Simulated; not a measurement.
# BaV3: candidate structures, part 2 of 4

2 trial structures of BaV3 are relaxed, then compared.

DFT PBE, scalar-relativistic, plane waves, PAW.

## (5) Candidate B: BiF3 (D0_3) type (Fm-3m, No. 225)

The structure is cubic, space group Fm-3m (No. 225). The conventional cell has a = 7.040 Å, b = 7.040 Å, c = 7.040 Å, α = 90.00°, β = 90.00°, γ = 90.00°. Ba (site symmetry m-3m) is surrounded by 8 V at 3.05 Å. V (site symmetry m-3m) is surrounded by 8 V at 3.05 Å. V (site symmetry -43m) has 4 Ba at 3.05 Å and 4 V at 3.05 Å as nearest neighbours.

```
CELL_PARAMETERS angstrom
0.00000 3.52009 3.52009
3.52009 0.00000 3.52009
3.52009 3.52009 0.00000
ATOMIC_POSITIONS crystal
Ba 0.00000 0.00000 0.00000
V 0.50000 0.50000 0.50000
V 0.25000 0.25000 0.25000
V 0.75000 0.75000 0.75000
```

## (6) A first look at the start (candidate B)

File input.yaml:

```yaml
crystal:
  lattice:
    - [0.0, 3.5200933166, 3.5200933166]
    - [3.5200933166, 0.0, 3.5200933166]
    - [3.5200933166, 3.5200933166, 0.0]
  atoms:
    - { symbol: Ba, position: [0.0, 0.0, 0.0] }
    - { symbol: V, position: [0.5, 0.5, 0.5], spin: 2.0 }
    - { symbol: V, position: [0.25, 0.25, 0.25], spin: 2.0 }
    - { symbol: V, position: [0.75, 0.75, 0.75], spin: 2.0 }
basis:
  ecutwfc: 420
kpoints:
  mp_grid: { grid: [4, 4, 4] }
hamiltonian:
  xc: pbe
scf:
  occupations: { method: gaussian, width: 0.1 }
  lower_state_search: "off"
output:
  forces: true
  stress: true
  eigenvalues: true
  populations: true
magnetization:
  spin_polarized: true
```

Run with:

```bash
$ dft run input.yaml --threads 1 --pin off --max-ram 2560MiB --backend cpu --events-out ev --progress --plain --runs-dir out
```

The log of the run:

```text
[... 57 lines left out ...]
SCF 1 converged in 27 iterations: F = -14682.121224 eV  dr2 = 4.32e-9
SCF converged after 27 iterations
Magnetization: 3.4366 μB (26.2183 up, 22.7817 down)
Absolute magnetization: 7.5635 μB (∫|ρ↑−ρ↓|, with the PAW one-centre terms)
Spin contamination: 1.5533 ħ² per cell (⟨S²⟩ above its minimum at these occupations)
Per-site moments (μB) at R_I (Å): [(0.12733089562963676, 1.2575022222953103), (-1.9560332627280845, 1.25750222229531), (2.3612509339806143, 1.2575022222953103), (2.361250933980613, 1.25750222229531)]
Free energy (F): -14682.121224 eV
Harris-Foulkes:  -14682.121224 eV  (|F-HF|=7.33e-10)
Internal energy: -14682.103285 eV  (E = F + TS)
E sigma→0 (E₀):  -14682.112255 eV
Entropy (-TS):   -0.017939 eV (-4.485 meV/atom)
Fermi energy:    11.734026 eV
--- Per-component energies (eV) ---
  E_band       = -625.917791
  E_kinetic    = 1168.608080
  E_local      = -3868.749378  (includes V_loc(G=0)·N_el)
  E_nonlocal   = -64.579244
  E_hartree    = 1701.196527
  E_xc         = -553.489439
  E_vxc        = -623.938865  (∫ρ·V_xc dr)
  E_paw        = -8571.674604  (= ΣΔE_a)
  E_vpaw       = -639.648289  (= ΣTr[D̂ρ^β])
  E_aug_tail   = 0.000778  (compensation charges beyond the density's cutoff)
  E_ewald      = -4493.416005
  E_smearing   = -0.017939  (= −TS)
  E_closure    = 0.000000  (closes the sum)
  Σ components = -14682.121224   (vs F -14682.121224, Δ=0.00e0)
--- Forces (eV/Å), atoms counted from 1 ---
  atom   1  Ba    -0.00000000     0.00000000     0.00000000
  atom   2  V      0.00000000     0.00000000     0.00000000
  atom   3  V     -0.00000000    -0.00000000    -0.00000000
  atom   4  V      0.00000000     0.00000000     0.00000000
  max |Σ_I F_I| component: 2.78e-17 eV/Å
--- Stress (GPa, compression-positive) ---
       -3.939852       0.000000      -0.000000
        0.000000      -3.939852       0.000000
       -0.000000       0.000000      -3.939852
  P = ⅓ Tr σ = -3.9399 GPa (-39.399 kbar)
--- Band table (eV; the first three rows and the last of 16) ---
  k-point 0 ↑: bands = ["-52.9136", "-52.9085", "-50.8929", "-26.7911", "-26.7911", "-26.7911", "-26.7696", "-26.7696", "-26.7696", "-24.7425", "-24.7425", "-24.7425", "-15.0261", "-0.5620", "-0.5620", "-0.5620", "6.9777", "9.8115", "9.8115", "11.1673", "11.1673", "11.1673", "11.2147", "11.2147", "11.2147", "11.6467", "11.6467", "11.6467", "12.7097", "12.7097", "13.8613", "13.8613", "15.6303"]
  k-point 1 ↑: bands = ["-52.9129", "-52.9093", "-50.8930", "-26.7891", "-26.7882", "-26.7882", "-26.7730", "-26.7730", "-26.7728", "-24.7429", "-24.7422", "-24.7422", "-15.0148", "-0.7076", "-0.5743", "-0.5743", "7.8319", "10.0540", "10.0540", "10.4795", "10.9140", "10.9273", "10.9273", "11.3288", "11.3288", "11.6302", "11.6302", "11.9609", "13.0938", "13.0938", "13.7947", "13.7947", "14.1333"]
  k-point 2 ↑: bands = ["-52.9110", "-52.9110", "-50.8930", "-26.7828", "-26.7812", "-26.7812", "-26.7803", "-26.7803", "-26.7802", "-24.7433", "-24.7420", "-24.7420", "-15.0035", "-0.8385", "-0.5865", "-0.5865", "9.1513", "9.6894", "10.4319", "10.4319", "10.9436", "10.9436", "10.9673", "10.9673", "11.1899", "11.1920", "11.6618", "11.6618", "13.7332", "13.7332", "13.8261", "13.8261", "14.0327"]
  k-point 7 ↓: bands = ["-52.7652", "-50.7309", "-50.7309", "-26.6058", "-26.6047", "-26.6047", "-24.6325", "-24.6324", "-24.6139", "-24.6139", "-24.5980", "-24.5979", "-14.9201", "-0.5753", "-0.5753", "-0.4887", "9.3867", "10.3084", "10.3084", "11.0755", "11.4860", "11.7901", "11.8587", "11.8587", "11.9824", "12.7835", "12.7835", "13.1643", "13.7908", "14.0360", "14.0360", "14.3928", "14.7142"]
--- Löwdin populations: 4 sites ---
  site symbol       q [e]    m [muB]
     0     Ba      8.6021     0.1213
     1      V     13.0271    -2.4173
     2      V     13.0266     2.7602
     3      V     13.0266     2.7602
  spilling = 0.026891 (of n_electrons = 49.000000)
```

Run time: 8.5 s. Hardware: 1 thread of Arm Neoverse V1, shared host; peak memory 0.38 GiB.

By site:

| atom | moment in the atom's sphere (μB) | Löwdin electrons |
| --- | --- | --- |
| Ba1 | 0.13 | 8.60 |
| V2 | -1.96 | 13.03 |
| V3 | 2.36 | 13.03 |
| V4 | 2.36 | 13.03 |

The Löwdin counts miss 1.32 of the 49 electrons, which the atomic orbitals do not span, so they are no charges.

Read-out: pressure -3.9 GPa, largest force 0.00 eV/Å, gap on this mesh none (metal). The gap decides the next run's mesh: 12×12×12 points.

## (7) Full relaxation (candidate B)

File input.yaml:

```yaml
crystal:
  lattice:
    - [0.0, 3.5200933166, 3.5200933166]
    - [3.5200933166, 0.0, 3.5200933166]
    - [3.5200933166, 3.5200933166, 0.0]
  atoms:
    - { symbol: Ba, position: [0.0, 0.0, 0.0], spin: 0.14 }
    - { symbol: V, position: [0.5, 0.5, 0.5], spin: -2.15 }
    - { symbol: V, position: [0.25, 0.25, 0.25], spin: 2.6 }
    - { symbol: V, position: [0.75, 0.75, 0.75], spin: 2.6 }
basis:
  ecutwfc: 420
kpoints:
  mp_grid: { grid: [12, 12, 12] }
hamiltonian:
  xc: pbe
scf:
  occupations: { method: gaussian, width: 0.1 }
output:
  forces: true
  stress: true
  eigenvalues: true
  populations: true
magnetization:
  spin_polarized: true
relax:
  adjacent_minimum: "off"
  f_tol: 0.01
  max_steps: 80
  cell: { stress_tol: 0.05 }
```

Run with:

```bash
$ dft run input.yaml --threads 1 --pin off --max-ram 2560MiB --backend cpu --events-out ev --progress --plain --runs-dir out
```

The log of the run:

```text
Warning: RAYON_NUM_THREADS=1 ignored (pool sized by the plan → 1); use --threads N
[... 9 set-up lines as earlier in the session ...]
Crystal: 4 atoms, lattice volume = 87.235 Å³
Basis set: ecut = 420 eV, 1687 PW (Γ), exchange–correlation on 72×72×72 points (8 copies of the dense FFT grid, shifted against one another)
Bands: 34, of which v1, the nominal top of the filled ones, is band 25 counted from 1 (24 counted from 0)
[... 1 set-up line as earlier in the session ...]
Space group: Fm-3m (ITA 225), of the structure as read, at distance tolerance 4.4e-5 Å
Magnetic group: BNS 225.116 (UNI 1618), of the structure as read, at distance tolerance 4.4e-5 Å
k-points: 72 of 1728
[... 5 set-up lines as earlier in the session ...]
Initial density: superposition of atomic densities (chi_scale 0.1, normalization cell, long waves kept (reshape's long-wave potential 0.00 eV rms))
Starting moments: Σ|m| = 7.49 μB on 4 of 4 sites
[... 2 set-up lines as earlier in the session ...]
SCF iter   1: F=—  HF=-14683.270755 eV  |F-HF|=—  |Δ(HF+E_count)|=         —  Δρ=5.07e-2 (↑5.07e-2 ↓4.04e-2)  dr2=5.60e0  dr2_m=6.58e-1  M=2.902 μB ∫|m|=6.345 μB  β_m=0.30  ethr=3.10e-3  ⟨swp⟩=5.6  Hψ=19684  notcnv=0
Mixer restart at iter 1: flushing history
preconditioner: auto → Kerker (q_TF=auto, 2.478 Å⁻¹)  [metal: Δε(μ)=0.006 eV  Ē_g=6.269 eV  σ=0.100 eV  W_gap=0.04  n_scr=14 (ndim 8)  ℏωp=19.1 eV  f_vac=0.000  D(μ)=5.95/eV (n_scr^D=58)]
spin=Collinear: Kerker preconditioning applied to the charge; magnetization (m = ρ↑ − ρ↓) channel mixes plain (no charge-response kernel on spin).
SCF iter   2: F=—  HF=-14681.738513 eV  |F-HF|=—  |Δ(HF+E_count)|=    1.53e0  Δρ=2.32e-2 (↑2.32e-2 ↓1.82e-2)  dr2=1.10e0  dr2_m=1.77e-1  M=2.924 μB ∫|m|=6.502 μB  β_m=0.40  ethr=3.10e-3  ⟨swp⟩=3.5  Hψ=10372  notcnv=0  defer=319
SCF iter   3: F=—  HF=-14681.549696 eV  |F-HF|=—  |Δ(HF+E_count)|=   1.89e-1  Δρ=7.28e-3 (↑7.28e-3 ↓7.14e-3)  dr2=5.79e-2  dr2_m=1.21e-2  M=2.958 μB ∫|m|=6.653 μB  β_m=0.70  ethr=2.25e-3  ⟨swp⟩=2.6  Hψ=7286  notcnv=0  defer=319
SCF iter   4: F=—  HF=-14682.051233 eV  |F-HF|=—  |Δ(HF+E_count)|=         —  Δρ=7.30e-3 (↑7.30e-3 ↓6.60e-3)  dr2=3.61e-2  dr2_m=3.09e-2  M=3.084 μB ∫|m|=7.102 μB  β_m=0.70  ethr=1.18e-4  ⟨swp⟩=2.1  Hψ=10508  notcnv=0  defer=300
Mixer restart at iter 4: flushing history
SCF iter   5: F=—  HF=-14682.083909 eV  |F-HF|=—  |Δ(HF+E_count)|=   3.27e-2  Δρ=3.79e-3 (↑2.93e-3 ↓3.79e-3)  dr2=4.15e-3  dr2_m=8.17e-3  M=3.099 μB ∫|m|=7.225 μB  β_m=0.85  ethr=7.37e-5  ⟨swp⟩=2.4  Hψ=8056  notcnv=0  defer=300
SCF iter   6: F=—  HF=-14682.086497 eV  |F-HF|=—  |Δ(HF+E_count)|=   2.59e-3  Δρ=3.18e-3 (↑3.18e-3 ↓1.78e-3)  dr2=6.88e-3  dr2_m=3.71e-3  M=3.141 μB ∫|m|=7.388 μB  β_m=0.82  ethr=8.46e-6  ⟨swp⟩=2.0  Hψ=8949  notcnv=0  defer=300
SCF iter   7: F=—  HF=-14682.084954 eV  |F-HF|=—  |Δ(HF+E_count)|=   1.54e-3  Δρ=1.21e-3 (↑1.21e-3 ↓1.02e-3)  dr2=1.60e-3  dr2_m=6.44e-4  M=3.134 μB ∫|m|=7.407 μB  β_m=0.84  ethr=8.46e-6  ⟨swp⟩=2.0  Hψ=9278  notcnv=0  defer=300
SCF iter   8: F=—  HF=-14682.085601 eV  |F-HF|=—  |Δ(HF+E_count)|=   6.47e-4  Δρ=1.19e-4 (↑1.10e-4 ↓1.19e-4)  dr2=1.72e-5  dr2_m=5.24e-6  M=3.132 μB ∫|m|=7.392 μB  β_m=0.89  ethr=3.27e-6  ⟨swp⟩=2.1  Hψ=6427  notcnv=0  defer=300
SCF iter   9: F=—  HF=-14682.085610 eV  |F-HF|=—  |Δ(HF+E_count)|=   8.38e-6  Δρ=9.49e-5 (↑4.78e-5 ↓9.49e-5)  dr2=1.93e-5  dr2_m=9.01e-7  M=3.133 μB ∫|m|=7.391 μB  β_m=0.77  ethr=3.52e-8  ⟨swp⟩=2.0  Hψ=8485  notcnv=0  defer=300
SCF iter  10: F=—  HF=-14682.085610 eV  |F-HF|=—  |Δ(HF+E_count)|=   3.24e-8  Δρ=4.61e-5 (↑4.61e-5 ↓2.78e-5)  dr2=2.20e-6  dr2_m=7.17e-7  M=3.132 μB ∫|m|=7.392 μB  β_m=0.87  ethr=3.52e-8  ⟨swp⟩=1.9  Hψ=5612  notcnv=0  defer=300
SCF iter  11: F=—  HF=-14682.085610 eV  |F-HF|=—  |Δ(HF+E_count)|=   8.68e-8  Δρ=1.01e-5 (↑9.88e-6 ↓1.01e-5)  dr2=2.20e-7  dr2_m=3.73e-8  M=3.132 μB ∫|m|=7.393 μB  β_m=0.94  ethr=4.49e-9  ⟨swp⟩=2.0  Hψ=6276  notcnv=0  defer=300
SCF iter  12: F=—  HF=-14682.085610 eV  |F-HF|=—  |Δ(HF+E_count)|=   1.63e-8  Δρ=3.81e-6 (↑3.81e-6 ↓1.54e-6)  dr2=2.77e-8  dr2_m=2.67e-9  M=3.132 μB ∫|m|=7.393 μB  β_m=0.97  ethr=4.49e-10  ⟨swp⟩=2.1  Hψ=8208  notcnv=0  defer=300
SCF iter  13: F=—  HF=-14682.085610 eV  |F-HF|=—  |Δ(HF+E_count)|=   7.31e-9  Δρ=6.72e-6 (↑4.24e-6 ↓6.72e-6)  dr2=1.33e-7  dr2_m=7.59e-9  M=3.132 μB ∫|m|=7.393 μB  β_m=0.98  ethr=5.65e-11  ⟨swp⟩=2.0  Hψ=6618  notcnv=0  defer=300
SCF iter  14: F=-14682.085610 eV  HF=-14682.085610 eV  |F-HF|=0.00e0  |Δ(HF+E_count)|=   4.76e-9  Δρ=1.63e-7 (↑1.63e-7 ↓1.29e-7)  dr2=2.93e-11  dr2_m=1.09e-11  M=3.132 μB ∫|m|=7.393 μB  ethr=5.65e-11  ⟨swp⟩=7.8  Hψ=18507  notcnv=0
SCF 1 converged in 14 iterations: F = -14682.085610 eV  dr2 = 2.93e-11
relax step   1: F+E_penalty+E_count = -14682.08560974 eV  Δ(F+E_penalty+E_count) = +0.000e0 eV  max|allowed force component| = 2.082e-17 eV/Å  Δτ_max = 0.0000 Å  P = -4.225 GPa  Ω = 87.235 Å³  (14 SCF iters, dr2 threshold 1.00e-7 eV, accepted)
[... 21 lines left out ...]
relax step   2: F+E_penalty+E_count = -14682.23104745 eV  Δ(F+E_penalty+E_count) = -1.454e-1 eV  max|allowed force component| = 1.804e-16 eV/Å  Δτ_max = 0.0000 Å  P = -0.869 GPa  Ω = 78.753 Å³  energy of the carried Pulay correction = +1.402e-3 eV  (11 SCF iters, dr2 threshold 4.00e-7 eV, accepted)
[... 17 lines left out ...]
relax step   3: F+E_penalty+E_count = -14682.23560209 eV  Δ(F+E_penalty+E_count) = -4.555e-3 eV  max|allowed force component| = 1.434e-16 eV/Å  Δτ_max = 0.0000 Å  P = +0.187 GPa  Ω = 76.821 Å³  energy of the carried Pulay correction = +1.741e-3 eV  (11 SCF iters, dr2 threshold 4.00e-7 eV, accepted)
[... 15 lines left out ...]
relax step   4: F+E_penalty+E_count = -14682.23573358 eV  Δ(F+E_penalty+E_count) = -1.315e-4 eV  max|allowed force component| = 1.156e-16 eV/Å  Δτ_max = 0.0000 Å  P = -0.004 GPa  Ω = 77.157 Å³  energy of the carried Pulay correction = +1.682e-3 eV  (10 SCF iters, dr2 threshold 8.78e-8 eV, accepted)
[... 17 lines left out ...]
relax step   5: F+E_penalty+E_count = -14682.23374505 eV  Δ(F+E_penalty+E_count) = +1.989e-3 eV  max|allowed force component| = 1.295e-16 eV/Å  Δτ_max = 0.0000 Å  P = +0.007 GPa  Ω = 77.157 Å³  stress off target by 7.44e-3 GPa  SCF on the basis re-selected at this cell (its energy is not comparable with the rows above)  (11 SCF iters)
basis re-selected at this cell: Δ(F+E_penalty+E_count) = +1.989e-3 eV, ΔP = +0.012 GPa vs the last step (what re-selecting the basis moved, of the pressure what is left beyond the Pulay correction that the steps carried, after the strain that the cell walked since its last selection, with what the two solves' SCF thresholds leave and, on support functions, any second-order correction that the steps lacked; it is no measure of the basis error at this ecutwfc). The dense FFT grid was sized anew with the basis: this SCF ran on 32×32×32 points, the steps before it on 36×36×36, so part of this shift can come from that change (see relax.cell in the input reference). This SCF's stress stands 7.44e-3 GPa from its target on what of the cell is left free (relax.cell.stress_tol is 5.00e-2 GPa) and its largest allowed force component is 1.30e-16 eV/Å (relax.f_tol is 1.00e-2 eV/Å): within both
SCF converged after 11 iterations
Magnetization: 2.7282 μB (25.8641 up, 23.1359 down)
Absolute magnetization: 5.8848 μB (∫|ρ↑−ρ↓|, with the PAW one-centre terms)
Spin contamination: 0.9890 ħ² per cell (⟨S²⟩ above its minimum at these occupations)
Per-site moments (μB) at R_I (Å): [(0.09485049698248088, 1.2070796856038222), (-1.4746811430209028, 1.2070796856038222), (1.8536309123589119, 1.2070796856038224), (1.8536309123589116, 1.2070796856038222)]
Free energy (F): -14682.233745 eV
Harris-Foulkes:  -14682.233745 eV  (|F-HF|=9.09e-12)
Internal energy: -14682.209043 eV  (E = F + TS)
E sigma→0 (E₀):  -14682.221394 eV
Entropy (-TS):   -0.024702 eV (-6.175 meV/atom)
Fermi energy:    13.626002 eV
--- Per-component energies (eV) ---
  E_band       = -541.044815
  E_kinetic    = 1174.774265
  E_local      = -3580.684919  (includes V_loc(G=0)·N_el)
  E_nonlocal   = -67.334230
  E_hartree    = 1598.756390
  E_xc         = -556.612640
  E_vxc        = -628.319351  (∫ρ·V_xc dr)
  E_paw        = -8569.992195  (= ΣΔE_a)
  E_vpaw       = -636.994163  (= ΣTr[D̂ρ^β])
  E_aug_tail   = 0.000768  (compensation charges beyond the density's cutoff)
  E_ewald      = -4681.116483
  E_smearing   = -0.024702  (= −TS)
  E_closure    = 0.000000  (closes the sum)
  Σ components = -14682.233745   (vs F -14682.233745, Δ=0.00e0)
--- Forces (eV/Å), atoms counted from 1 ---
  atom   1  Ba    -0.00000000    -0.00000000    -0.00000000
  atom   2  V     -0.00000000     0.00000000    -0.00000000
  atom   3  V      0.00000000     0.00000000     0.00000000
  atom   4  V     -0.00000000    -0.00000000     0.00000000
  max |Σ_I F_I| component: 7.40e-17 eV/Å
--- Stress (GPa, compression-positive) ---
        0.007440       0.000000       0.000000
        0.000000       0.007440       0.000000
        0.000000       0.000000       0.007440
  P = ⅓ Tr σ = 0.0074 GPa (0.074 kbar)
--- Band table (eV; the first three rows and the last of 144) ---
  k-point 0 ↑: bands = ["-50.9899", "-50.9801", "-49.3895", "-24.8748", "-24.8748", "-24.8748", "-24.8413", "-24.8413", "-24.8413", "-23.2339", "-23.2339", "-23.2339", "-13.1396", "1.2480", "1.2480", "1.2480", "8.7849", "11.2641", "11.2641", "12.8356", "12.8356", "12.8356", "13.1392", "13.1392", "13.1392", "13.5257", "13.5257", "13.5257", "14.7920", "14.7920", "15.6152", "15.6152", "17.6746", "17.6746"]
[... 3 lines left out ...]
--- Relaxed structure (4 steps of the walk, 4 accepted, 1 SCFs on fresh bases) ---
  F+E_penalty+E_count = -14682.23374505 eV   max|allowed force component| = 1.295e-16 eV/Å   (the final SCF, on the basis selected at the relaxed cell)
  cell:  # Å, volume = 77.1568 Å³
    - [-6.623983642764268e-34, 3.3789468189900402, 3.3789468189900402]
    - [3.3789468189900402, -3.337468681546612e-33, 3.3789468189900402]
    - [3.3789468189900402, 3.3789468189900402, -7.388289447698607e-34]
  atoms:
    - { symbol: Ba, position: [1.8461896083888734e-33, -2.355841950986365e-33, -6.168688334570422e-34] }
    - { symbol: V, position: [0.5000000000000001, 0.5000000000000001, 0.5000000000000001] }
    - { symbol: V, position: [0.25000000000000006, 0.25000000000000006, 0.25000000000000006] }
    - { symbol: V, position: [0.7500000000000002, 0.7499999999999998, 0.7500000000000002] }
--- Löwdin populations: 4 sites ---
  site symbol       q [e]    m [muB]
     0     Ba      8.4926     0.0832
     1      V     13.0078    -1.8439
     2      V     13.0707     2.1747
     3      V     13.0707     2.1747
  spilling = 0.027718 (of n_electrons = 49.000000)
```

It took 3.1 min on 1 thread of Arm Neoverse V1, shared host; peak memory 0.62 GiB.

Step by step:

| step | E - E(step 1) (eV/cell) | largest force component (eV/Å) | pressure (GPa) | volume (Å³) |
| --- | --- | --- | --- | --- |
| 1 | 0.0000 | 0.0000 | -4.23 | 87.24 |
| 2 | -0.1454 | 0.0000 | -0.87 | 78.75 |
| 3 | -0.1500 | 0.0000 | 0.19 | 76.82 |
| 4 | -0.1501 | 0.0000 | 0.00 | 77.16 |
| 5 | -0.1481 | 0.0000 | 0.01 | 77.16 |

Step 1 is the start. Step 5 repeats the geometry before it on a plane-wave basis chosen anew for that cell, so its energy need not be comparable with the rows above.

Lengths and angles in the start's conventional setting:

|  | before | after | change |
| --- | --- | --- | --- |
| a (Å) | 7.040 | 6.758 | -4.0 % |
| b (Å) | 7.040 | 6.758 | -4.0 % |
| c (Å) | 7.040 | 6.758 | -4.0 % |
| volume (Å³/atom) | 21.81 | 19.29 | -11.6 % |
| shortest distance (Å) | 3.048 | 2.926 | -4.0 % |
| space group (0.01 Å) | Fm-3m | Fm-3m | same |

Forces and stress were held to the start's 48 operations: a distortion of lower symmetry was not tested.

Per atom:

| atom | moment in the atom's sphere (μB) | Löwdin electrons |
| --- | --- | --- |
| Ba1 | 0.09 | 8.49 |
| V2 | -1.47 | 13.01 |
| V3 | 1.85 | 13.07 |
| V4 | 1.85 | 13.07 |

The Löwdin counts miss 1.36 of the 49 electrons, which the atomic orbitals do not span, so they are no charges.

(Part 2 of 4 ends here.)
